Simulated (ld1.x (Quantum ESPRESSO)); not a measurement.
# A TM potential for At, from input to tests

Aim: build the potential from the settings below, then test how well it stands in for the atom: other configurations, scattering, ghost states and the plane-wave cutoff that it needs.

Method: ld1.x (Quantum ESPRESSO) 7.5, PBE, scalar-relativistic.

## 1. Settings

Typed settings, in words:

| Quantity | Value |
| --- | --- |
| element | astatine (At, Z = 85) |
| type | norm-conserving Troullier–Martins (Kleinman–Bylander form) |
| frozen core | [Xe] 4f14 5d10 |
| valence charge | 7 |
| reference configuration | 6s2 6p5 |
| partial waves | 6s (bound): rc 1.70 bohr; 6p (bound): rc 1.65 bohr |
| local potential | all-electron potential smoothed inside 1.35 bohr (lloc = -1) |
| core correction | not asked for |

## 2. Generating the potential

At.in reads:

```
 &input
   title='At', zed=85., rel=1, dft='PBE', iswitch=3,
   config='[Xe] 4f14 5d10 6s2 6p5',
   nld=2, rlderiv=1.85, eminld=-3.0, emaxld=5.0, deld=0.02
 /
 &inputp
   pseudotype=2, tm=.true., lloc=-1, rcloc=1.35,
   nlcc=.false.,
   file_pseudopw='At.UPF', file_wfcaegen='ae.wfc', file_wfcncgen='nc.wfc', file_beta='beta', file_chi='chi'
 /
2
6S  1  0   2.00   0.00  1.70  1.70  0.0
6P  2  1   5.00   0.00  1.65  1.65  0.0
 &test
   configts(1)='6s2 6p5'
 /
```

Started as:

```
$ ld1.x < At.in > At.out
```

The output, At.out (without the banner and most projector matrices):

```text
     Program LD1 v.7.5
     --------------------------- All-electron run ----------------------------

     At
     scalar relativistic calculation

     atomic number is 85.00
     dft =PBE   lsd =0 sic =0 latt =0  beta=0.20 tr2=1.0E-14
     Exchange-correlation= PBE
                           (   1   4   3   4   0   0   0)
     mesh =1285 r(mesh) = 100.21809 a.u. xmin = -7.00 dx = 0.01250
     1 Ry =  13.60569312 eV, c = 137.03599908

     n l     nl                  e(Ry)          e(Ha)          e(eV)
     1 0     1S 1( 2.00)     -7051.8143     -3525.9072    -95944.8215
     2 0     2S 1( 2.00)     -1278.3993      -639.1996    -17393.5081
     2 1     2P 1( 6.00)     -1086.8586      -543.4293    -14787.4641
     3 0     3S 1( 2.00)      -311.9139      -155.9569     -4243.8047
     3 1     3P 1( 6.00)      -257.5942      -128.7971     -3504.7476
     4 0     4S 1( 2.00)       -73.4660       -36.7330      -999.5559
     4 1     4P 1( 6.00)       -55.6838       -27.8419      -757.6169
     3 2     3D 1(10.00)      -204.8386      -102.4193     -2786.9709
     5 0     5S 1( 2.00)       -13.7093        -6.8546      -186.5245
     5 1     5P 1( 6.00)        -8.5867        -4.2934      -116.8281
     4 2     4D 1(10.00)       -35.9179       -17.9590      -488.6882
     4 3     4F 1(14.00)       -14.2949        -7.1475      -194.4923
     5 2     5D 1(10.00)        -2.9123        -1.4561       -39.6237
     6 0     6S 1( 2.00)        -1.4240        -0.7120       -19.3740
     6 1     6P 1( 5.00)        -0.4900        -0.2450        -6.6669

     final scf error:  7.9E-16 reached in  26 iterations

     Etot =  -45735.860677 Ry,  -22867.930338 Ha, -622268.085087 eV

     Ekin =   52288.473810 Ry,   26144.236905 Ha,  711420.928535 eV
     Encl = -114639.010834 Ry,  -57319.505417 Ha,-1559743.201325 eV
     Eh   =   17436.947746 Ry,    8718.473873 Ha,  237241.760040 eV
     Exc  =    -822.271400 Ry,    -411.135700 Ha,  -11187.572337 eV

     normalization and overlap integrals

     s(1S/1S) =  1.000000  <r> =   0.0153  <r2> =    0.0003  r(max) =   0.0093
     s(2S/2S) =  1.000000  <r> =   0.0643  <r2> =    0.0049  r(max) =   0.0541
     s(2P/2P) =  1.000000  <r> =   0.0588  <r2> =    0.0042  r(max) =   0.0454
     s(3S/3S) =  1.000000  <r> =   0.1659  <r2> =    0.0315  r(max) =   0.1526
     s(3P/3P) =  1.000000  <r> =   0.1685  <r2> =    0.0329  r(max) =   0.1545
     s(4S/4S) =  1.000000  <r> =   0.3632  <r2> =    0.1488  r(max) =   0.3438
     s(4P/4P) =  1.000000  <r> =   0.3884  <r2> =    0.1713  r(max) =   0.3614
     s(3D/3D) =  1.000000  <r> =   0.1528  <r2> =    0.0273  r(max) =   0.1265
     s(5S/5S) =  1.000000  <r> =   0.7885  <r2> =    0.6956  r(max) =   0.7370
     s(5P/5P) =  1.000000  <r> =   0.8950  <r2> =    0.9011  r(max) =   0.8248
     s(4D/4D) =  1.000000  <r> =   0.4064  <r2> =    0.1903  r(max) =   0.3706
     s(4F/4F) =  1.000000  <r> =   0.4177  <r2> =    0.2071  r(max) =   0.3270
     s(5D/5D) =  1.000000  <r> =   1.1226  <r2> =    1.4476  r(max) =   0.9703
     s(6S/6S) =  1.000000  <r> =   1.9533  <r2> =    4.3023  r(max) =   1.7029
     s(6P/6P) =  1.000000  <r> =   2.6349  <r2> =    7.9908  r(max) =   2.1866

     ------------------------ End of All-electron run ------------------------

     --------------------- Generating NC pseudopotential ---------------------

      Generating local potential from pseudized AE potential:
      Matching radius rcloc =   1.3500

      Local pseudo, rcloc= 1.360 Estimated cut-off energy=    13.63 Ry

      Wfc   6S  rcut= 1.703  Using Troullier-Martins method

      Wfc   6P  rcut= 1.661  Using Troullier-Martins method

     ------------------- End of pseudopotential generation -------------------

     [... the all-electron block is printed once more ...]


     Computing logarithmic derivative in   1.84710
     Computing logarithmic derivative in   1.84710
     Computing the partial wave expansion
     R is outside the sphere for l=    0 j= 0.00
     R is outside the sphere for l=    1 j= 0.00

     ---------------------- Testing the pseudopotential ----------------------

     At
     scalar relativistic calculation

     atomic number is 85.00   valence charge is  7.00
     dft =PBE   lsd =0 sic =0 latt =0  beta=0.20 tr2=1.0E-14
     mesh =1285 r(mesh) = 100.21809 xmin = -7.00 dx = 0.01250

     n l     nl             e AE (Ry)        e PS (Ry)    De AE-PS (Ry)
     1 0     6S   1( 2.00)       -1.42396       -1.42397        0.00001
     2 1     6P   1( 5.00)       -0.49001       -0.48999       -0.00001

     eps = 8.2E-15  iter = 12

     Etot =  -45735.860677 Ry,  -22867.930338 Ha, -622268.085087 eV
     Etotps =   -22.204876 Ry,     -11.102438 Ha,    -302.112732 eV

     Ekin =       6.396972 Ry,       3.198486 Ha,      87.035234 eV
     Encl =     -49.942368 Ry,     -24.971184 Ha,    -679.500532 eV
     Ehrt =      18.126056 Ry,       9.063028 Ha,     246.617553 eV
     Ecxc =      -4.146785 Ry,      -2.073393 Ha,     -56.419888 eV
     Epseu=       7.361249 Ry,       3.680625 Ha,     100.154901 eV

     ---------------------- End of pseudopotential test ----------------------
```

Wall time 1.8 s (1 thread of Neoverse-V1, shared host). (Generation and the later configuration tests together.)

All-electron and pseudo partial waves u(r) = r·R(r), from the program's wave files:

```tsv
r (bohr)	6p AE	6p PS	6s AE	6s PS
0.085	-0.0819	0.0082	-0.0916	0.0144
0.170	-0.0603	0.0315	-0.0670	0.0296
0.255	0.1760	0.0655	0.2677	0.0463
0.340	0.1931	0.1041	0.2195	0.0654
0.425	0.0431	0.1408	-0.0500	0.0878
0.510	-0.1373	0.1705	-0.3007	0.1145
0.595	-0.2694	0.1908	-0.4288	0.1467
0.680	-0.3293	0.2022	-0.4267	0.1856
0.765	-0.3225	0.2076	-0.3271	0.2320
0.850	-0.2651	0.2109	-0.1697	0.2867
0.935	-0.1753	0.2161	0.0115	0.3498
1.020	-0.0683	0.2268	0.1922	0.4203
1.105	0.0442	0.2460	0.3574	0.4962
1.190	0.1542	0.2763	0.4993	0.5739
1.275	0.2568	0.3190	0.6147	0.6490
1.360	0.3489	0.3734	0.7038	0.7164
1.445	0.4293	0.4356	0.7682	0.7716
1.530	0.4976	0.4983	0.8110	0.8115
1.615	0.5543	0.5543	0.8352	0.8353
1.700	0.6001	0.6001	0.8439	0.8439
1.785	0.6358	0.6358	0.8399	0.8399
1.870	0.6625	0.6625	0.8259	0.8259
1.955	0.6812	0.6812	0.8040	0.8040
2.040	0.6929	0.6929	0.7761	0.7761
2.125	0.6985	0.6985	0.7441	0.7441
2.210	0.6989	0.6989	0.7090	0.7090
```

## 3. Configuration tests

At.test.in reads:

```
 &input
   title='At', zed=85., rel=1, dft='PBE', iswitch=2,
   config='[Xe] 4f14 5d10 6s2 6p5'
 /
 &test
   file_pseudo='At.UPF', nconf=8,
   configts(1)='6s2 6p5',
   configts(2)='6s2 6p4',
   configts(3)='6s2 6p3',
   configts(4)='6s2 6p2',
   configts(5)='6s1 6p6',
   configts(6)='6s2 6p4.5',
   configts(7)='6s2 6p5.3',
   configts(8)='6s2 6p1'
 /
```

Started as:

```
$ ld1.x < At.test.in > At.test.out
```

At.test.out, the pseudopotential blocks:

```text
     ---------------------- Testing the pseudopotential ----------------------

     At
     scalar relativistic calculation

     atomic number is 85.00   valence charge is  7.00
     dft =PBE   lsd =0 sic =0 latt =0  beta=0.20 tr2=1.0E-14
     mesh =1285 r(mesh) = 100.21809 xmin = -7.00 dx = 0.01250

     n l     nl             e AE (Ry)        e PS (Ry)    De AE-PS (Ry)
     1 0     6S   1( 2.00)       -1.42396       -1.42397        0.00001
     2 1     6P   1( 5.00)       -0.49001       -0.48999       -0.00001

     eps = 9.1E-15  iter =  8

     Etot =  -45735.860677 Ry,  -22867.930339 Ha, -622268.085088 eV
     Etotps =   -22.204876 Ry,     -11.102438 Ha,    -302.112732 eV

     Ekin =       6.396972 Ry,       3.198486 Ha,      87.035234 eV
     Encl =     -49.942368 Ry,     -24.971184 Ha,    -679.500531 eV
     Ehrt =      18.126056 Ry,       9.063028 Ha,     246.617553 eV
     Ecxc =      -4.146785 Ry,      -2.073393 Ha,     -56.419888 eV
     Epseu=       7.361249 Ry,       3.680625 Ha,     100.154900 eV

     ---------------------- End of pseudopotential test ----------------------

     ---------------------- Testing the pseudopotential ----------------------

     At
     [...]
     n l     nl             e AE (Ry)        e PS (Ry)    De AE-PS (Ry)
     1 0     6S   1( 2.00)       -2.04817       -2.05063        0.00245
     2 1     6P   1( 4.00)       -1.06332       -1.06412        0.00080

     eps = 9.6E-15  iter = 20

     Etot =  -45735.090097 Ry,  -22867.545049 Ha, -622257.600817 eV
     Etotps =   -21.433589 Ry,     -10.716795 Ha,    -291.618841 eV
     dEtot_ae =       0.770580 Ry
     dEtot_ps =       0.771287 Ry,   Delta E=      -0.000707 Ry

     [...]
     ---------------------- End of pseudopotential test ----------------------

     ---------------------- Testing the pseudopotential ----------------------

     At
     [...]
     n l     nl             e AE (Ry)        e PS (Ry)    De AE-PS (Ry)
     1 0     6S   1( 2.00)       -2.73701       -2.74322        0.00620  !
     2 1     6P   1( 3.00)       -1.69580       -1.69804        0.00224

     eps = 1.3E-15  iter = 18

     Etot =  -45733.715500 Ry,  -22866.857750 Ha, -622238.898465 eV
     Etotps =   -20.056800 Ry,     -10.028400 Ha,    -272.886667 eV
     dEtot_ae =       2.145177 Ry
     dEtot_ps =       2.148076 Ry,   Delta E=      -0.002899 Ry

     [...]
     ---------------------- End of pseudopotential test ----------------------

     ---------------------- Testing the pseudopotential ----------------------

     At
     [...]
     n l     nl             e AE (Ry)        e PS (Ry)    De AE-PS (Ry)
     1 0     6S   1( 2.00)       -3.47531       -3.48562        0.01031  !
     2 1     6P   1( 2.00)       -2.37418       -2.37710        0.00292

     eps = 9.5E-15  iter = 28

     Etot =  -45731.684975 Ry,  -22865.842487 Ha, -622211.271761 eV
     Etotps =   -18.022469 Ry,      -9.011234 Ha,    -245.208182 eV
     dEtot_ae =       4.175703 Ry
     dEtot_ps =       4.182407 Ry,   Delta E=      -0.006705 Ry

     [...]
     ---------------------- End of pseudopotential test ----------------------

     ---------------------- Testing the pseudopotential ----------------------

     At
     [...]
     n l     nl             e AE (Ry)        e PS (Ry)    De AE-PS (Ry)
     1 0     6S   1( 1.00)       -1.49306       -1.48934       -0.00372
     2 1     6P   1( 6.00)       -0.53576       -0.53695        0.00119

     eps = 8.4E-15  iter = 35

     Etot =  -45734.915100 Ry,  -22867.457550 Ha, -622255.219860 eV
     Etotps =   -21.261305 Ry,     -10.630652 Ha,    -289.274790 eV
     dEtot_ae =       0.945577 Ry
     dEtot_ps =       0.943571 Ry,   Delta E=       0.002005 Ry

     [...]
     ---------------------- End of pseudopotential test ----------------------

     ---------------------- Testing the pseudopotential ----------------------

     At
     [...]
     n l     nl             e AE (Ry)        e PS (Ry)    De AE-PS (Ry)
     1 0     6S   1( 2.00)       -1.72665       -1.72770        0.00104
     2 1     6P   1( 4.50)       -0.76812       -0.76841        0.00029

     eps = 3.0E-15  iter = 22

     Etot =  -45735.547077 Ry,  -22867.773539 Ha, -622263.818345 eV
     Etotps =   -21.891060 Ry,     -10.945530 Ha,    -297.843043 eV
     dEtot_ae =       0.313600 Ry
     dEtot_ps =       0.313816 Ry,   Delta E=      -0.000216 Ry

     [...]
     ---------------------- End of pseudopotential test ----------------------

     ---------------------- Testing the pseudopotential ----------------------

     At
     [...]
     n l     nl             e AE (Ry)        e PS (Ry)    De AE-PS (Ry)
     1 0     6S   1( 2.00)       -1.25310       -1.25267       -0.00043
     2 1     6P   1( 5.30)       -0.33280       -0.33271       -0.00009

     eps = 5.8E-15  iter = 27

     Etot =  -45735.983842 Ry,  -22867.991921 Ha, -622269.760839 eV
     Etotps =   -22.328081 Ry,     -11.164041 Ha,    -303.789021 eV
     dEtot_ae =      -0.123165 Ry
     dEtot_ps =      -0.123205 Ry,   Delta E=       0.000040 Ry

     [...]
     ---------------------- End of pseudopotential test ----------------------

     ---------------------- Testing the pseudopotential ----------------------

     At
     [...]
     n l     nl             e AE (Ry)        e PS (Ry)    De AE-PS (Ry)
     1 0     6S   1( 2.00)       -4.25365       -4.26571        0.01206  !
     2 1     6P   1( 1.00)       -3.09022       -3.08858       -0.00164

     eps = 5.3E-15  iter = 27

     Etot =  -45728.957083 Ry,  -22864.478542 Ha, -622174.156906 eV
     Etotps =   -15.291760 Ry,      -7.645880 Ha,    -208.054995 eV
     dEtot_ae =       6.903594 Ry
     dEtot_ps =       6.913116 Ry,   Delta E=      -0.009522 Ry

     [...]
     ---------------------- End of pseudopotential test ----------------------
```

Excitation and ionisation energies from 6s2 6p5, with the error of the potential.

| valence configuration | charge | ΔE all-electron (eV) | error AE − PS (meV) |
| --- | --- | --- | --- |
| 6s2 6p4 | +1 | 10.484 | -9.6 |
| 6s2 6p3 | +2 | 29.187 | -39 |
| 6s2 6p2 | +3 | 56.813 | -91 |
| 6s1 6p6 | 0 | 12.865 | +27 |
| 6s2 6p4.5 | +0.5 | 4.267 | -2.9 |
| 6s2 6p5.3 | -0.3 | -1.676 | +0.5 |
| 6s2 6p1 | +4 | 93.928 | -130 |

## 4. Does it scatter like the atom?

Taken from the files of the generation run. The phase is arctan(r·u′/u) with u = r·R, unwrapped, with energies in Ry. A pole is an energy at which the radial function vanishes at the test radius. The pseudo phase is shifted by a multiple of π to meet the all-electron one at the reference energy. Levels narrower than the energy grid can be missing from the poles. The last column is the largest difference on the grid between −1 and +1 Ry.

```tsv
channel	radius (bohr)	reference (Ry)	poles AE	poles PS	window around the reference with phases within 0.05 rad (Ry)	largest difference near zero (rad)
s	1.85	-1.42	3.62	2.71	below 3.0	0.018
p	1.85	-0.49	none	none	the whole range	0.020
```

Phases (rad) along the scan:

```tsv
E (Ry)	p AE	p PS	s AE	s PS
-3.00	1.207	1.252	0.875	0.865
-2.52	1.165	1.189	0.660	0.652
-2.04	1.109	1.123	0.297	0.293
-1.56	1.034	1.041	-0.223	-0.223
-1.08	0.926	0.928	-0.699	-0.701
-0.60	0.761	0.761	-1.002	-1.008
-0.12	0.497	0.499	-1.182	-1.192
0.36	0.095	0.105	-1.294	-1.308
0.84	-0.379	-0.360	-1.371	-1.389
1.32	-0.761	-0.740	-1.426	-1.449
1.80	-1.006	-0.990	-1.469	-1.497
2.28	-1.161	-1.149	-1.502	-1.538
2.76	-1.264	-1.256	-1.530	-1.575
3.24	-1.336	-1.332	-1.554	-1.611
3.72	-1.389	-1.388	-1.575	-1.651
4.20	-1.431	-1.432	-1.594	-1.700
4.68	-1.464	-1.468	-1.611	-1.769
```

## 5. Plane-wave convergence, by spherical Bessel functions

A separate test, outside the generator: the pseudo-atom's Hamiltonian at the reference potential is diagonalised in spherical Bessel functions j_l(qr) that vanish at 20 bohr, with q² up to the cutoff.

All-electron valence levels (Ry): 6s -1.4240, 6p -0.4900. The lowest levels of each channel (Ry) by cutoff; the last column sums, over occupied levels, occupation times the distance from the level at 400 Ry. A positive value at high cutoff is not a bound level.

```tsv
cutoff (Ry)	s #1	s #2	p #1	p #2	d #1	f #1	Σ f·Δε (mRy)
8	-1.9866	-1.2087	-0.4641	0.0269	-0.4315	0.1138	566.1
15	-7.0660	-1.4064	-0.5317	0.0244	-1.3149	0.1138	242.5
25	-12.2622	-1.4160	-0.7725	-0.0614	-2.3619	0.1138	1427.6
40	-14.5986	-1.4245	-3.1924	-0.4861	-3.0990	0.1138	24.1
45	-14.7480	-1.4245	-3.5640	-0.4895	-3.1726	0.1138	7.5
60	-14.9380	-1.4250	-3.8176	-0.4898	-3.2909	0.1138	4.7
90	-14.9757	-1.4251	-3.8911	-0.4901	-3.3181	0.1138	3.0
120	-14.9781	-1.4252	-3.9011	-0.4905	-3.3193	0.1138	1.0
140	-14.9782	-1.4252	-3.9013	-0.4905	-3.3194	0.1138	0.8
180	-14.9782	-1.4252	-3.9015	-0.4906	-3.3194	0.1138	0.2
400	-14.9782	-1.4252	-3.9017	-0.4907	-3.3194	0.1138	0.0
```

The sum stays within 10 mRy from 45 Ry and within 1 mRy from 140 Ry. The sum leaves out empty levels, which can need more. Ghost test: ghost states, bound below the all-electron valence or empty levels of the same l: s at -203.8 eV, p at -53.1 eV, d at -45.2 eV.

## 6. Outcome

| quantity | value |
| --- | --- |
| cutoffs for 10 and 1 mRy, occupied levels | 45 Ry and 140 Ry |
| bound ghosts | s at -203.79 eV, p at -53.09 eV, d at -45.16 eV |
| largest test error (AE − PS) | -130 meV, for 6s2 6p1 |
| largest phase difference near zero energy, channels read | 0.020 rad |

A bound ghost (s, p, d) makes it unfit for use: electrons can fall into a state that the atom doesn't have. The worst unpolarised test, 6s2 6p1, is off by 130 meV on 93.9 eV; by total energies transferability rates as fair for so large an energy. That test lies far up in energy; among those under 40 eV, nearer to bonding, the largest error is 39 meV. It counts as of middling hardness, with 45 Ry needed at the looser tolerance. The tighter tolerance needs 140 Ry, and converged work needs a cutoff nearer that. The slowest occupied level is 6p: taken alone it needs 50 Ry to come within 1 mRy, against 40 Ry for 6s. Near zero energy the phases of the channels with partial waves agree within 0.020 rad. All of this concerns the isolated atom, not yet a solid.
